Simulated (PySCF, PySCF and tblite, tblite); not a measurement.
# C5H11FSi: a path driven as ring inversion, and NMR exchange, part 4 of 4

PySCF and tblite. Atoms count from 0. Earlier steps stand in the parts before.

## 20. Shieldings, end: BP86/pcSseg-1

Job settings and geometry (Å):

```
{"job": {"kind": "nmr", "xc": "BP86", "basis": "pcSseg-1", "pop": false}, "charge": 0, "multiplicity": 1}
F      0.002695     2.109944    -1.654225
Si    -0.142219     1.712010    -0.087953
C     -1.580627     0.489079     0.077067
C     -1.171035    -0.904082    -0.408860
C      0.082835    -1.428907     0.289786
C      1.354217    -0.687968    -0.122706
C      1.406593     0.743781     0.417541
H     -0.327285     2.991473     0.581972
H     -2.449942     0.825188    -0.489744
H     -1.896805     0.420550     1.119026
H     -0.990138    -0.872437    -1.485848
H     -1.994351    -1.602949    -0.235540
H     -0.046402    -1.351854     1.372550
H      0.201168    -2.487710     0.045449
H      2.223787    -1.242868     0.240766
H      1.413330    -0.664967    -1.213357
H      1.489018     0.707998     1.504885
H      2.311795     1.231530     0.053318
```

The log of the run:

```text
coarse grid: 14960 points
cycle   1  E = -586.3261872183  dE =  4.682e-01  |g| = 8.377e-01  |ddm| = 3.779e+00
cycle   2  E = -586.0077474456  dE =  3.184e-01  |g| = 1.517e+00  |ddm| = 2.148e+00
cycle   3  E = -586.4788600124  dE = -4.711e-01  |g| = 1.441e-01  |ddm| = 1.534e+00
cycle   4  E = -586.4822880500  dE = -3.428e-03  |g| = 6.332e-02  |ddm| = 1.703e-01
cycle   5  E = -586.4830413911  dE = -7.533e-04  |g| = 1.397e-02  |ddm| = 6.811e-02
cycle   6  E = -586.4830867476  dE = -4.536e-05  |g| = 4.302e-03  |ddm| = 1.867e-02
cycle   7  E = -586.4830907554  dE = -4.008e-06  |g| = 9.903e-04  |ddm| = 4.423e-03
final grid: 138664 points
cycle   8  E = -586.5481795305  dE = -7.388e-05  |g| = 6.735e-03  |ddm| = 3.484e-02
cycle   9  E = -586.5481616467  dE =  1.788e-05  |g| = 1.088e-02  |ddm| = 1.423e-02
cycle  10  E = -586.5481893193  dE = -2.767e-05  |g| = 7.508e-04  |ddm| = 9.646e-03
cycle  11  E = -586.5481894300  dE = -1.107e-07  |g| = 2.259e-04  |ddm| = 9.666e-04
cycle  12  E = -586.5481894325  dE = -2.532e-09  |g| = 9.450e-05  |ddm| = 2.480e-04
cycle  13  E = -586.5481894340  dE = -1.509e-09  |g| = 2.145e-05  |ddm| = 9.333e-05
cycle  14  E = -586.5481894341  dE = -8.595e-11  |g| = 6.383e-06  |ddm| = 2.194e-05
converged SCF energy = -586.5481894341

GIAO shielding tensors (ppm)
atom      isotropic    diamagn.    paramagn.     s11        s22        s33       span
  0 F      374.506     468.487     -93.981    342.139    376.312    405.067     62.929
  1 Si     313.375     878.670    -565.296    250.725    312.741    376.658    125.932
  2 C      162.601     253.394     -90.793    153.176    163.540    171.088     17.912
  3 C      152.824     247.951     -95.128    141.969    150.155    166.347     24.378
  4 C      147.250     248.676    -101.427    140.677    149.077    151.995     11.318
  5 C      152.852     247.973     -95.121    141.974    150.199    166.383     24.410
  6 C      162.576     253.397     -90.821    153.094    163.548    171.088     17.994
  7 H       26.309      28.241      -1.931     22.620     24.559     31.750      9.130
  8 H       30.411      29.576       0.835     26.269     27.938     37.027     10.758
  9 H       31.133      31.317      -0.183     27.460     29.256     36.683      9.223
 10 H       29.993      31.716      -1.723     27.042     28.432     34.504      7.462
 11 H       29.519      30.099      -0.580     23.982     28.269     36.306     12.324
 12 H       30.640      32.258      -1.618     27.502     29.406     35.012      7.510
 13 H       29.785      30.406      -0.621     24.817     28.384     36.153     11.336
 14 H       29.521      30.123      -0.603     23.982     28.271     36.309     12.327
 15 H       29.994      31.734      -1.739     27.052     28.433     34.498      7.446
 16 H       31.132      31.331      -0.199     27.461     29.256     36.679      9.217
 17 H       30.412      29.603       0.809     26.271     27.936     37.028     10.757
```

Run time: 28 s. Hardware: 1 thread of Arm Neoverse V2, shared host; peak memory 0.71 GiB.

Key values: HOMO -6.65 eV, LUMO 0.04 eV; dipole 1.86 D.

## 21. Single-point energy, minimum 1: BP86/pcSseg-1

Job settings and geometry (Å):

```
{"job": {"kind": "sp", "xc": "BP86", "basis": "pcSseg-1", "pop": false}, "charge": 0, "multiplicity": 1}
F     -0.315106     2.649800    -1.260997
Si    -0.064789     1.751868     0.066628
C     -1.484501     0.506437     0.248132
C     -1.135973    -0.745400    -0.561758
C      0.053487    -1.530408     0.004849
C      1.205628    -0.680583     0.559339
C      1.432967     0.622677    -0.210396
H      0.059057     2.728072     1.139894
H     -2.424082     0.919975    -0.119656
H     -1.650632     0.230765     1.289422
H     -0.916923    -0.444553    -1.588899
H     -1.998898    -1.415277    -0.603423
H     -0.297941    -2.183696     0.807406
H      0.434501    -2.176658    -0.789751
H      1.003653    -0.433280     1.604104
H      2.115485    -1.286024     0.545909
H      2.360386     1.080900     0.133926
H      1.570994     0.402513    -1.270297
```

The log of the run:

```text
coarse grid: 14960 points
cycle   1  E = -586.3222164364  dE =  4.689e-01  |g| = 8.355e-01  |ddm| = 3.807e+00
cycle   2  E = -586.0139493207  dE =  3.083e-01  |g| = 1.500e+00  |ddm| = 2.090e+00
cycle   3  E = -586.4741982819  dE = -4.602e-01  |g| = 1.363e-01  |ddm| = 1.481e+00
cycle   4  E = -586.4772012619  dE = -3.003e-03  |g| = 6.199e-02  |ddm| = 1.606e-01
cycle   5  E = -586.4779196978  dE = -7.184e-04  |g| = 1.384e-02  |ddm| = 6.745e-02
cycle   6  E = -586.4779630782  dE = -4.338e-05  |g| = 4.216e-03  |ddm| = 1.928e-02
cycle   7  E = -586.4779669849  dE = -3.907e-06  |g| = 9.896e-04  |ddm| = 4.426e-03
final grid: 138664 points
cycle   8  E = -586.5424528278  dE = -6.838e-05  |g| = 6.326e-03  |ddm| = 3.133e-02
cycle   9  E = -586.5424380786  dE =  1.475e-05  |g| = 1.012e-02  |ddm| = 1.328e-02
cycle  10  E = -586.5424611959  dE = -2.312e-05  |g| = 7.077e-04  |ddm| = 8.911e-03
cycle  11  E = -586.5424612933  dE = -9.737e-08  |g| = 2.023e-04  |ddm| = 1.018e-03
cycle  12  E = -586.5424613012  dE = -7.903e-09  |g| = 8.889e-05  |ddm| = 2.447e-04
cycle  13  E = -586.5424613026  dE = -1.433e-09  |g| = 2.154e-05  |ddm| = 9.149e-05
cycle  14  E = -586.5424613027  dE = -8.981e-11  |g| = 6.720e-06  |ddm| = 2.360e-05
converged SCF energy = -586.5424613027
```

Wall time 20 s (1 thread of Arm Neoverse V2, shared host); peak memory 0.49 GiB.

This run: HOMO -6.74 eV, LUMO -0.03 eV; dipole 1.89 D.

Single-point energy, saddle of leg 2: BP86/pcSseg-1:

Job settings and geometry (Å):

```
{"job": {"kind": "sp", "xc": "BP86", "basis": "pcSseg-1", "pop": false}, "charge": 0, "multiplicity": 1}
F     -0.259957     2.916313    -0.868646
Si    -0.097287     1.716708     0.212599
C     -1.553685     0.513126     0.048405
C     -1.071788    -0.789537    -0.595090
C      0.006129    -1.486815     0.234580
C      1.328180    -0.708930     0.423483
C      1.391541     0.653367    -0.272453
H      0.008500     2.408837     1.490053
H     -2.350897     0.943096    -0.559313
H     -1.992215     0.284358     1.020299
H     -0.694916    -0.587259    -1.599036
H     -1.915346    -1.477771    -0.699834
H     -0.419076    -1.706171     1.216802
H      0.222771    -2.447182    -0.238528
H      1.494110    -0.548472     1.490655
H      2.157203    -1.323719     0.064875
H      2.338779     1.127862    -0.013891
H      1.407957     0.512190    -1.354960
```

The log of the run:

```text
coarse grid: 14960 points
cycle   1  E = -586.3199879197  dE =  4.641e-01  |g| = 8.351e-01  |ddm| = 3.807e+00
cycle   2  E = -586.0205091465  dE =  2.995e-01  |g| = 1.488e+00  |ddm| = 2.051e+00
cycle   3  E = -586.4716898446  dE = -4.512e-01  |g| = 1.368e-01  |ddm| = 1.439e+00
cycle   4  E = -586.4746657335  dE = -2.976e-03  |g| = 6.177e-02  |ddm| = 1.563e-01
cycle   5  E = -586.4753817988  dE = -7.161e-04  |g| = 1.362e-02  |ddm| = 6.639e-02
cycle   6  E = -586.4754248981  dE = -4.310e-05  |g| = 4.077e-03  |ddm| = 1.884e-02
cycle   7  E = -586.4754285083  dE = -3.610e-06  |g| = 9.922e-04  |ddm| = 4.326e-03
final grid: 138664 points
cycle   8  E = -586.5405200728  dE = -8.332e-05  |g| = 6.764e-03  |ddm| = 4.119e-02
cycle   9  E = -586.5405033914  dE =  1.668e-05  |g| = 1.078e-02  |ddm| = 1.401e-02
cycle  10  E = -586.5405298551  dE = -2.646e-05  |g| = 7.892e-04  |ddm| = 9.268e-03
cycle  11  E = -586.5405299784  dE = -1.233e-07  |g| = 1.857e-04  |ddm| = 1.079e-03
cycle  12  E = -586.5405299839  dE = -5.442e-09  |g| = 1.014e-04  |ddm| = 2.297e-04
cycle  13  E = -586.5405299857  dE = -1.858e-09  |g| = 2.109e-05  |ddm| = 9.752e-05
cycle  14  E = -586.5405299858  dE = -7.822e-11  |g| = 6.969e-06  |ddm| = 2.461e-05
converged SCF energy = -586.5405299858
```

Wall time 20 s (1 thread of Arm Neoverse V2, shared host); peak memory 0.49 GiB.

This run: HOMO -6.72 eV, LUMO -0.21 eV; dipole 1.94 D.

## 22. Single-point energy, minimum 2: BP86/pcSseg-1

Job settings and geometry (Å):

```
{"job": {"kind": "sp", "xc": "BP86", "basis": "pcSseg-1", "pop": false}, "charge": 0, "multiplicity": 1}
F     -0.225895     3.034589    -0.504424
Si    -0.147241     1.642435     0.326898
C     -1.586253     0.513042    -0.181035
C     -1.054522    -0.874934    -0.555279
C     -0.013756    -1.354258     0.456046
C      1.383982    -0.769029     0.216554
C      1.389669     0.696161    -0.242674
H     -0.152498     2.077021     1.718398
H     -2.142176     0.933575    -1.020090
H     -2.299632     0.406389     0.637331
H     -0.605389    -0.848398    -1.549507
H     -1.884644    -1.584645    -0.591689
H     -0.357720    -1.079024     1.456077
H      0.059566    -2.443800     0.425720
H      1.950330    -0.857068     1.145908
H      1.900810    -1.375587    -0.531444
H      2.314858     1.172266     0.081274
H      1.404243     0.729964    -1.334957
```

The log of the run:

```text
coarse grid: 14960 points
cycle   1  E = -586.3201636256  dE =  4.705e-01  |g| = 8.348e-01  |ddm| = 3.797e+00
cycle   2  E = -586.0263139979  dE =  2.938e-01  |g| = 1.480e+00  |ddm| = 2.061e+00
cycle   3  E = -586.4718044789  dE = -4.455e-01  |g| = 1.353e-01  |ddm| = 1.443e+00
cycle   4  E = -586.4746907558  dE = -2.886e-03  |g| = 6.087e-02  |ddm| = 1.559e-01
cycle   5  E = -586.4753883316  dE = -6.976e-04  |g| = 1.363e-02  |ddm| = 6.769e-02
cycle   6  E = -586.4754307491  dE = -4.242e-05  |g| = 3.995e-03  |ddm| = 1.970e-02
cycle   7  E = -586.4754342979  dE = -3.549e-06  |g| = 9.848e-04  |ddm| = 4.407e-03
final grid: 138664 points
cycle   8  E = -586.5402527915  dE = -8.071e-05  |g| = 7.087e-03  |ddm| = 4.053e-02
cycle   9  E = -586.5402346120  dE =  1.818e-05  |g| = 1.148e-02  |ddm| = 1.499e-02
cycle  10  E = -586.5402635087  dE = -2.890e-05  |g| = 8.074e-04  |ddm| = 9.725e-03
cycle  11  E = -586.5402636135  dE = -1.048e-07  |g| = 2.669e-04  |ddm| = 9.980e-04
cycle  12  E = -586.5402636257  dE = -1.218e-08  |g| = 1.016e-04  |ddm| = 2.958e-04
cycle  13  E = -586.5402636276  dE = -1.836e-09  |g| = 2.290e-05  |ddm| = 1.095e-04
cycle  14  E = -586.5402636277  dE = -1.046e-10  |g| = 7.005e-06  |ddm| = 2.665e-05
converged SCF energy = -586.5402636277
```

Wall time 20 s (1 thread of Arm Neoverse V2, shared host); peak memory 0.49 GiB.

Key values: HOMO -6.71 eV, LUMO -0.24 eV; dipole 2.01 D.

**Single-point energy, saddle of leg 3: BP86/pcSseg-1**

Job settings and geometry (Å):

```
{"job": {"kind": "sp", "xc": "BP86", "basis": "pcSseg-1", "pop": false}, "charge": 0, "multiplicity": 1}
F     -0.203746     2.913851    -0.787749
Si    -0.169518     1.655678     0.238826
C     -1.608243     0.489451    -0.168775
C     -1.096849    -0.915726    -0.495301
C      0.006975    -1.346311     0.470093
C      1.378588    -0.801689     0.070615
C      1.461612     0.731743    -0.057441
H     -0.275298     2.289967     1.549022
H     -2.199271     0.870600    -1.002369
H     -2.285804     0.425310     0.683966
H     -0.705042    -0.939600    -1.514329
H     -1.926916    -1.625071    -0.448430
H     -0.246616    -1.009345     1.478065
H      0.070697    -2.437155     0.492513
H      2.107975    -1.145195     0.807432
H      1.654090    -1.256449    -0.883854
H      2.222993     1.109780     0.625320
H      1.814374     0.990163    -1.057605
```

The log of the run:

```text
coarse grid: 14960 points
cycle   1  E = -586.3192304447  dE =  4.657e-01  |g| = 8.350e-01  |ddm| = 3.785e+00
cycle   2  E = -586.0263649094  dE =  2.929e-01  |g| = 1.482e+00  |ddm| = 2.035e+00
cycle   3  E = -586.4702597128  dE = -4.439e-01  |g| = 1.433e-01  |ddm| = 1.421e+00
cycle   4  E = -586.4735598029  dE = -3.300e-03  |g| = 6.150e-02  |ddm| = 1.592e-01
cycle   5  E = -586.4742818414  dE = -7.220e-04  |g| = 1.335e-02  |ddm| = 6.714e-02
cycle   6  E = -586.4743216968  dE = -3.986e-05  |g| = 4.206e-03  |ddm| = 1.922e-02
cycle   7  E = -586.4743268946  dE = -5.198e-06  |g| = 9.916e-04  |ddm| = 4.556e-03
final grid: 138664 points
cycle   8  E = -586.5397456046  dE = -7.200e-05  |g| = 6.907e-03  |ddm| = 3.686e-02
cycle   9  E = -586.5397279727  dE =  1.763e-05  |g| = 1.100e-02  |ddm| = 1.455e-02
cycle  10  E = -586.5397558106  dE = -2.784e-05  |g| = 7.408e-04  |ddm| = 9.528e-03
cycle  11  E = -586.5397559291  dE = -1.185e-07  |g| = 2.082e-04  |ddm| = 9.939e-04
cycle  12  E = -586.5397559280  dE =  1.162e-09  |g| = 9.084e-05  |ddm| = 2.318e-04
cycle  13  E = -586.5397559232  dE =  4.770e-09  |g| = 2.383e-05  |ddm| = 9.170e-05
cycle  14  E = -586.5397559233  dE = -1.105e-10  |g| = 6.453e-06  |ddm| = 2.518e-05
converged SCF energy = -586.5397559233
```

Run time: 20 s. Hardware: 1 thread of Arm Neoverse V2, shared host; peak memory 0.49 GiB.

This run: HOMO -6.69 eV, LUMO -0.24 eV; dipole 2.04 D.

## 23. Second level: BP86/pcSseg-1 + D3(BJ)

Job settings and geometry (Å):

```
{"job": {"smiles": "F[SiH]1CCCCC1", "charge": 0, "mult": 1, "motion": "ring", "what": "6-membered ring", "atoms": [1, 2, 3, 4, 5, 6], "ring": [1, 2, 3, 4, 5, 6], "study": "path", "level": {"kind": "nmr", "xc": "BP86", "basis": "pcSseg-1", "wide": true}, "fields": [60, 200, 900], "first": 1, "seed": 500, "kind": "pathvar"}, "charge": 0, "multiplicity": 1}
F      0.076862     3.007506    -0.748383
Si    -0.020142     1.697783     0.204640
C     -1.472700     0.621330    -0.357011
C     -1.300146    -0.813963     0.142108
C      0.027763    -1.433701    -0.291073
C      1.243351    -0.816756     0.399409
C      1.514158     0.618848    -0.053255
H     -0.157083     2.245287     1.549491
H     -1.525461     0.612081    -1.448327
H     -2.428979     1.011345    -0.006089
H     -2.118285    -1.431526    -0.238935
H     -1.360616    -0.828843     1.233076
H      0.003633    -2.502664    -0.063734
H      0.137424    -1.329195    -1.373304
H      1.085110    -0.833489     1.480537
H      2.120294    -1.435040     0.187971
H      2.380973     1.007243     0.482971
H      1.785085     0.610071    -1.111750
```

The log of the run:

```text
stationary points (kcal/mol above the start)
  n  kind          group   xTB      DFT    lowest mode
  0  minimum      Cs       0.00     0.00      85.0
  1  saddle       C1       5.16     4.37     -83.8
  2  intermediate C1       4.07     3.09      62.0
  3  saddle       C1       4.64     4.42     -81.0
  4  intermediate C1       3.74     4.52      82.6
  5  saddle       C1       4.18     5.02     -92.6
  6  minimum      Cs       0.78    -0.44      78.1

GFN2-xTB energies: T/K, barrier G, reaction G (kcal/mol), k forward, k back (1/s)
 150.00     5.27     0.81   1.13e+05   1.72e+06
 200.00     5.34     0.82   9.25e+06   7.22e+07
 250.00     5.44     0.82   1.28e+08   6.72e+08
 298.15     5.55     0.83   6.96e+08   2.82e+09
 350.00     5.68     0.84   2.55e+09   8.49e+09
 400.00     5.82     0.85   6.44e+09   1.87e+10
 500.00     6.14     0.87   2.35e+10   5.64e+10

PBE0/pcSseg-1 + D3(BJ) energies: T/K, barrier G, reaction G (kcal/mol), k forward, k back (1/s)
 150.00     5.03    -0.40   1.81e+05   4.77e+04
 200.00     5.09    -0.39   1.22e+07   4.53e+06
 250.00     5.18    -0.39   1.53e+08   6.99e+07
 298.15     5.28    -0.38   7.81e+08    4.1e+08
 350.00     5.40    -0.37   2.74e+09    1.6e+09
 400.00     5.53    -0.36   6.77e+09   4.28e+09
 500.00     5.82    -0.34    2.4e+10    1.7e+10

BP86/pcSseg-1 + D3(BJ) energies: T/K, barrier G, reaction G (kcal/mol), k forward, k back (1/s)
 150.00     4.97    -0.40   2.58e+05   6.78e+04
 200.00     5.03    -0.39   1.64e+07   6.07e+06
 250.00     5.12    -0.39   1.96e+08   8.96e+07
 298.15     5.21    -0.38    9.7e+08   5.09e+08
 350.00     5.33    -0.37   3.32e+09   1.94e+09
 400.00     5.46    -0.36   8.02e+09   5.07e+09
 500.00     5.76    -0.34   2.76e+10   1.95e+10
```

It took 4.6 min on 1 thread of Arm Neoverse V2, shared host; peak memory 0.84 GiB. This counts the runs that the step sums up.

Barriers by level (kcal/mol; entropies in cal/(mol K)). Zero-point and thermal terms come from xTB in every row. ΔG‡ leaves symmetry out; the rate counts equivalent paths (a factor of 2) and all 3 saddles; effective ΔG‡, where given, is the barrier that would give that rate by Eyring's equation alone:

| level | ΔE‡ | with zero-point | ΔH‡ | ΔS‡ | ΔG‡ (298 K) | ΔE of reaction | k at 298 K (1/s) | effective ΔG‡ |
| --- | --- | --- | --- | --- | --- | --- | --- | --- |
| GFN2-xTB | 5.16 | 5.17 | 4.77 | -2.6 | 5.55 | 0.78 | 7e+08 | 5.39 |
| PBE0/pcSseg-1 + D3(BJ) | 5.09 | 4.97 | 4.61 | -2.2 | 5.28 | -0.44 | 7.8e+08 | 5.32 |
| BP86/pcSseg-1 + D3(BJ) | 5.02 | 4.91 | 4.55 | -2.2 | 5.21 | -0.44 | 9.7e+08 | 5.19 |

## 24. Outcome

What follows sums up all 4 parts.

| quantity | value |
| --- | --- |
| barrier (PBE0/pcSseg-1 + D3(BJ)) | ΔE‡ 5.1, ΔG‡(298 K) 5.3 kcal/mol |
| barrier (GFN2-xTB) | ΔE‡ 5.2 kcal/mol |
| rate at 298 K | 7.8e+08 s⁻¹ |
| end of the path | -0.4 kcal/mol from the start |

DFT puts the top 5.1 kcal/mol above the start (xTB: 5.2); the rate from the DFT barrier is 7.8e+08 s⁻¹ at 298 K. An error of 1.4 kcal/mol changes that rate tenfold. It was not proven that each saddle links the two ends.
